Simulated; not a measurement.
# F2H4N2Zr: molecular dynamics

Aim: follow the molecule's vibrations and see whether its bonds hold. The start is relaxed first. Runs: 150 steps of 0.5 fs under a Langevin thermostat at 700 K; 40 steps of 3 fs at constant energy, with velocities drawn for 1000 K.

Method: RHF/def2-SVP.

### 1 Starting point

Bond lengths: Zr1–N2 2.210 Å, N2–H3 1.060 Å, N2–H4 1.060 Å, Zr1–N5 2.210 Å, N5–H6 1.060 Å, N5–H7 1.060 Å, Zr1–F8 1.979 Å, Zr1–F9 1.979 Å. Angles: Zr1–N2–H3 120.0°, Zr1–N2–H4 120.0°, H3–N2–H4 120.0°, N2–Zr1–N5 109.4°, N2–Zr1–F8 109.5°, N2–Zr1–F9 109.5°, N5–Zr1–F8 109.5°, N5–Zr1–F9 109.5°, F8–Zr1–F9 109.5°, Zr1–N5–H6 120.0°, Zr1–N5–H7 120.0°, H6–N5–H7 120.0°.

As a file:

```xyz
9

Zr    0.0000    0.0000    0.0000
N     0.0000    0.0000    2.2100
H    -0.8770   -0.2713    2.7400
H     0.8770    0.2713    2.7400
N     2.0840    0.0000   -0.7359
H     2.5823   -0.9180   -0.9166
H     2.5853    0.9180   -0.9082
F    -0.9326    1.6157   -0.6593
F    -0.9326   -1.6157   -0.6593
```

### 2 Preparing the start

Input file input.yaml:

```yaml
crystal:
  periodic: [false, false, false]
  atoms:
    - { symbol: Zr, position_ang: [0.0, 0.0, 0.0] }
    - { symbol: "N", position_ang: [0.0, 0.0, 2.21] }
    - { symbol: H, position_ang: [-0.877, -0.2713, 2.74] }
    - { symbol: H, position_ang: [0.877, 0.2713, 2.74] }
    - { symbol: "N", position_ang: [2.084, 0.0, -0.7359] }
    - { symbol: H, position_ang: [2.5823, -0.918, -0.9166] }
    - { symbol: H, position_ang: [2.5853, 0.918, -0.9082] }
    - { symbol: F, position_ang: [-0.9326, 1.6157, -0.6593] }
    - { symbol: F, position_ang: [-0.9326, -1.6157, -0.6593] }
basis:
  gaussian: { orbitals: def2-SVP }
hamiltonian:
  xc: hf
relax:
  f_tol: 0.02
  max_steps: 40
```

Launch:

```sh
> dft run input.yaml --threads 1 --pin off --max-ram 2048MiB --backend cpu --events-out ev --progress --plain --runs-dir out
```

The log of the run (excerpt; [...] marks lines left out):

```text
Warning: RAYON_NUM_THREADS=1 ignored (pool sized by the plan → 1); use --threads N
[...]
Functional definition: HF
[...]
1170 factors; integrals over basis functions are off by at most 3.1e-4 eV
[...]
mean field -9703.39795664 eV, -356.5932977072 hartree, gradient 5.3e-5 eV, S^2 0.000000; 0 other end points of the search recorded, 0 dependent functions left out
[...]
reference -9703.39795664 eV, -356.5932977072 hartree; 24, 24 occupied and 83, 83 virtual orbitals, 1170 factors
relax step   1: F+E_penalty+E_count = -9703.39795664 eV  Δ(F+E_penalty+E_count) = +0.000e0 eV  max|allowed force component| = 2.532e0 eV/Å  Δτ_max = 0.0000 Å  (39 SCF iters, accepted)
[...]
relax step   6: F+E_penalty+E_count = -9704.54490039 eV  Δ(F+E_penalty+E_count) = -4.488e-3 eV  max|allowed force component| = 1.162e-1 eV/Å  Δτ_max = 0.0323 Å  (39 SCF iters, accepted)
[...]
relax step   7: F+E_penalty+E_count = -9704.54558517 eV  Δ(F+E_penalty+E_count) = -6.848e-4 eV  max|allowed force component| = 9.439e-3 eV/Å  Δτ_max = 0.0278 Å  (40 SCF iters, accepted)
1170 factors; integrals over basis functions are off by at most 3.7e-4 eV
mean field -9704.54558517 eV, -356.6354722778 hartree, gradient 8.5e-6 eV, S^2 0.000000; 1 other end points of the search recorded, 0 dependent functions left out
[...]
reference -9704.54558517 eV, -356.6354722778 hartree; 24, 24 occupied and 83, 83 virtual orbitals, 1170 factors
Total energy: -9704.54558517 eV, -356.6354722778 hartree
Atom 0 at     0.029882    -0.006703     0.013245 Å, force    -0.003574    -0.002130    -0.009439 eV/Å
Atom 1 at     0.044625    -0.013328     2.053892 Å, force    -0.008216     0.001410     0.002731 eV/Å
Atom 2 at    -0.769388    -0.096326     2.640297 Å, force     0.001441     0.001770    -0.000102 eV/Å
Atom 3 at     0.850634     0.066279     2.649111 Å, force     0.005046    -0.002020     0.002348 eV/Å
Atom 4 at     1.962653     0.022944    -0.628314 Å, force    -0.004301    -0.003323     0.005540 eV/Å
Atom 5 at     2.544735    -0.783311    -0.784648 Å, force     0.003825     0.002573    -0.003454 eV/Å
Atom 6 at     2.478087     0.839416    -0.912819 Å, force    -0.000609    -0.000359    -0.001575 eV/Å
Atom 7 at    -0.880338     1.565343    -0.625064 Å, force     0.002442    -0.002908     0.001909 eV/Å
Atom 8 at    -0.874489    -1.594315    -0.595000 Å, force     0.003945     0.004986     0.002041 eV/Å
Dipole moment:     0.552356     0.000324     0.323791 e Å
```

Run time: 28 s. Hardware: 1 thread of Arm Neoverse V1, shared host; peak memory 0.21 GiB.

Relaxation path:

```
step  energy from step 1 (eV)  largest force component (eV/Å)
   1                   0.0000                          2.5324
   2                  -0.7874                          3.4390
   3                  -1.1339                          0.5468
   4                  -1.1425                          0.3163
  5x                  -1.1415                          0.2657
   6                  -1.1469                          0.1162
   7                  -1.1476                          0.0094
```

Step 1 is the start. 1 step was tried and not accepted (5; marked x where the table lists them).

After: Bond lengths: Zr1–N2 2.041 Å, N2–H3 1.007 Å, N2–H4 1.005 Å, Zr1–N5 2.037 Å, N5–H6 1.007 Å, N5–H7 1.007 Å, Zr1–F8 1.925 Å, Zr1–F9 1.926 Å. Angles: Zr1–N2–H3 125.2°, Zr1–N2–H4 126.7°, H3–N2–H4 108.1°, N2–Zr1–N5 107.9°, N2–Zr1–F8 109.7°, N2–Zr1–F9 108.5°, N5–Zr1–F8 109.4°, N5–Zr1–F9 111.0°, F8–Zr1–F9 110.3°, Zr1–N5–H6 125.9°, Zr1–N5–H7 125.9°, H6–N5–H7 108.0°.

### 3 Run 1

150 steps of 0.5 fs under a Langevin thermostat at 700 K, from the relaxed start.

Input file input.yaml:

```yaml
crystal:
  periodic: [false, false, false]
  atoms:
    - { symbol: Zr, position_ang: [0.029882, -0.006703, 0.013245] }
    - { symbol: "N", position_ang: [0.044625, -0.013328, 2.053892] }
    - { symbol: H, position_ang: [-0.769388, -0.096326, 2.640297] }
    - { symbol: H, position_ang: [0.850634, 0.066279, 2.649111] }
    - { symbol: "N", position_ang: [1.962653, 0.022944, -0.628314] }
    - { symbol: H, position_ang: [2.544735, -0.783311, -0.784648] }
    - { symbol: H, position_ang: [2.478087, 0.839416, -0.912819] }
    - { symbol: F, position_ang: [-0.880338, 1.565343, -0.625064] }
    - { symbol: F, position_ang: [-0.874489, -1.594315, -0.595] }
basis:
  gaussian: { orbitals: def2-SVP }
hamiltonian:
  xc: hf
md:
  timestep: 0.5
  n_steps: 150
  ensemble: nvt_langevin
  temperature: 700.0
  initial_velocities: maxwell_boltzmann
  seed: 64943
  friction: 0.01
```

Launch:

```sh
> dft run input.yaml --threads 1 --pin off --max-ram 2048MiB --backend cpu --events-out ev --progress --plain --runs-dir out
```

The log of the run (excerpt; [...] marks lines left out):

```text
Warning: RAYON_NUM_THREADS=1 ignored (pool sized by the plan → 1); use --threads N
[...]
[... 1 set-up line as earlier in the session ...]
[...]
1167 factors; integrals over basis functions are off by at most 4.9e-4 eV
[...]
mean field -9704.54558132 eV, -356.6354721361 hartree, gradient 2.5e-5 eV, S^2 0.000000; 0 other end points of the search recorded, 0 dependent functions left out
[...]
reference -9704.54558132 eV, -356.6354721361 hartree; 24, 24 occupied and 83, 83 virtual orbitals, 1167 factors
md step     0: t =     0.00 fs  T =   622.2 K  F+E_penalty+E_count = -9704.54558132 eV  E_kin = 0.723856 eV  (39 SCF iters)
[...]
md step    18: t =     9.00 fs  T =   406.2 K  F+E_penalty+E_count = -9704.17338873 eV  E_kin = 0.472525 eV  (40 SCF iters)
[...]
md step    36: t =    18.00 fs  T =   279.8 K  F+E_penalty+E_count = -9703.95190968 eV  E_kin = 0.325451 eV  (40 SCF iters)
[...]
md step    54: t =    27.00 fs  T =   556.2 K  F+E_penalty+E_count = -9704.24605786 eV  E_kin = 0.647042 eV  (40 SCF iters)
[...]
md step    72: t =    36.00 fs  T =   509.7 K  F+E_penalty+E_count = -9704.12944509 eV  E_kin = 0.592926 eV  (39 SCF iters)
md step    73: t =    36.50 fs  T =   456.7 K  F+E_penalty+E_count = -9704.07947620 eV  E_kin = 0.531321 eV  (39 SCF iters)
md step    74: t =    37.00 fs  T =   446.4 K  F+E_penalty+E_count = -9704.04392522 eV  E_kin = 0.519288 eV  (39 SCF iters)
```

### 4 The output, continued: dynamics from the start

The log, continued (excerpt; [...] marks lines left out):

```text
md step    75: t =    37.50 fs  T =   434.7 K  F+E_penalty+E_count = -9704.02746829 eV  E_kin = 0.505672 eV  (40 SCF iters)
[...]
md step    94: t =    47.00 fs  T =   221.2 K  F+E_penalty+E_count = -9703.82378807 eV  E_kin = 0.257283 eV  (39 SCF iters)
[...]
md step   113: t =    56.50 fs  T =   551.1 K  F+E_penalty+E_count = -9704.20549377 eV  E_kin = 0.641072 eV  (41 SCF iters)
[...]
md step   132: t =    66.00 fs  T =   743.6 K  F+E_penalty+E_count = -9704.08270478 eV  E_kin = 0.865008 eV  (40 SCF iters)
[...]
md step   149: t =    74.50 fs  T =   368.7 K  F+E_penalty+E_count = -9703.53598474 eV  E_kin = 0.428959 eV  (41 SCF iters)
[...]
md step   150: t =    75.00 fs  T =   385.4 K  F+E_penalty+E_count = -9703.56030143 eV  E_kin = 0.448311 eV  (68 SCF iters)
Total energy: -9703.56030143 eV, -356.5992637681 hartree
Atom 0 at     0.112939     0.143623     0.004100 Å, force     0.114603     0.402869     0.114605 eV/Å
Atom 1 at    -0.197258     0.077283     2.093725 Å, force     1.209725     0.956257    -0.009214 eV/Å
Atom 2 at    -0.687439    -0.096749     2.982730 Å, force     0.034311    -0.245422    -1.520859 eV/Å
Atom 3 at     0.600335     0.629307     2.438497 Å, force    -0.232612    -0.261648    -0.117720 eV/Å
Atom 4 at     2.088606    -0.238093    -0.827637 Å, force    -1.003633     0.750677     0.353940 eV/Å
Atom 5 at     2.599843    -0.893836    -1.430381 Å, force    -0.982818     0.260891     0.750443 eV/Å
Atom 6 at     2.686168     0.577064    -0.814461 Å, force     0.094830     0.054184     0.095188 eV/Å
Atom 7 at    -0.843670     1.762988    -0.705120 Å, force     1.209837    -1.484065     0.631994 eV/Å
Atom 8 at    -0.816745    -1.353280    -0.611178 Å, force    -0.444242    -0.433742    -0.298377 eV/Å
Dipole moment:     0.639578     0.152481     0.380012 e Å
```

Wall time 7.7 min (1 thread of Arm Neoverse V1, shared host); peak memory 0.21 GiB.

### 5 Frames and traces

The trajectory, every 8 steps (energies from step 0):

```
time (fs)  T (K)  potential energy change (meV/atom)
      0.0    622                                 0.0
      4.0    512                                16.8
      8.0    451                                38.2
     12.0    272                                61.2
     16.0    214                                72.5
     20.0    338                                61.9
     24.0    466                                45.6
     28.0    580                                35.9
     32.0    586                                30.9
     36.0    510                                46.2
     40.0    337                                63.3
     44.0    233                                82.0
     48.0    310                                72.4
     52.0    394                                61.8
     56.0    502                                43.4
     60.0    647                                36.2
     64.0    681                                54.4
     68.0    655                                73.8
     72.0    409                               105.8
     75.0    385                               109.5
```

time (fs), T (K) and a bar:
```
      0.0        622 ######################
      3.5        534 ##################
      6.5        446 #############
     10.0        373 ##########
     13.0        248 ####
     16.5        228 ###
     19.5        294 ######
     23.0        429 #############
     26.0        610 #####################
     29.5        608 #####################
     32.5        579 ####################
     36.0        510 #################
     39.0        394 ###########
     42.5        217 ##
     45.5        172 
     49.0        337 ########
     52.0        394 ###########
     55.5        455 ##############
     58.5        685 #########################
     62.0        783 ##############################
     65.0        715 ###########################
     68.5        638 #######################
     71.5        458 ##############
     75.0        385 ##########
```

(Part 1 of 2 ends here.)
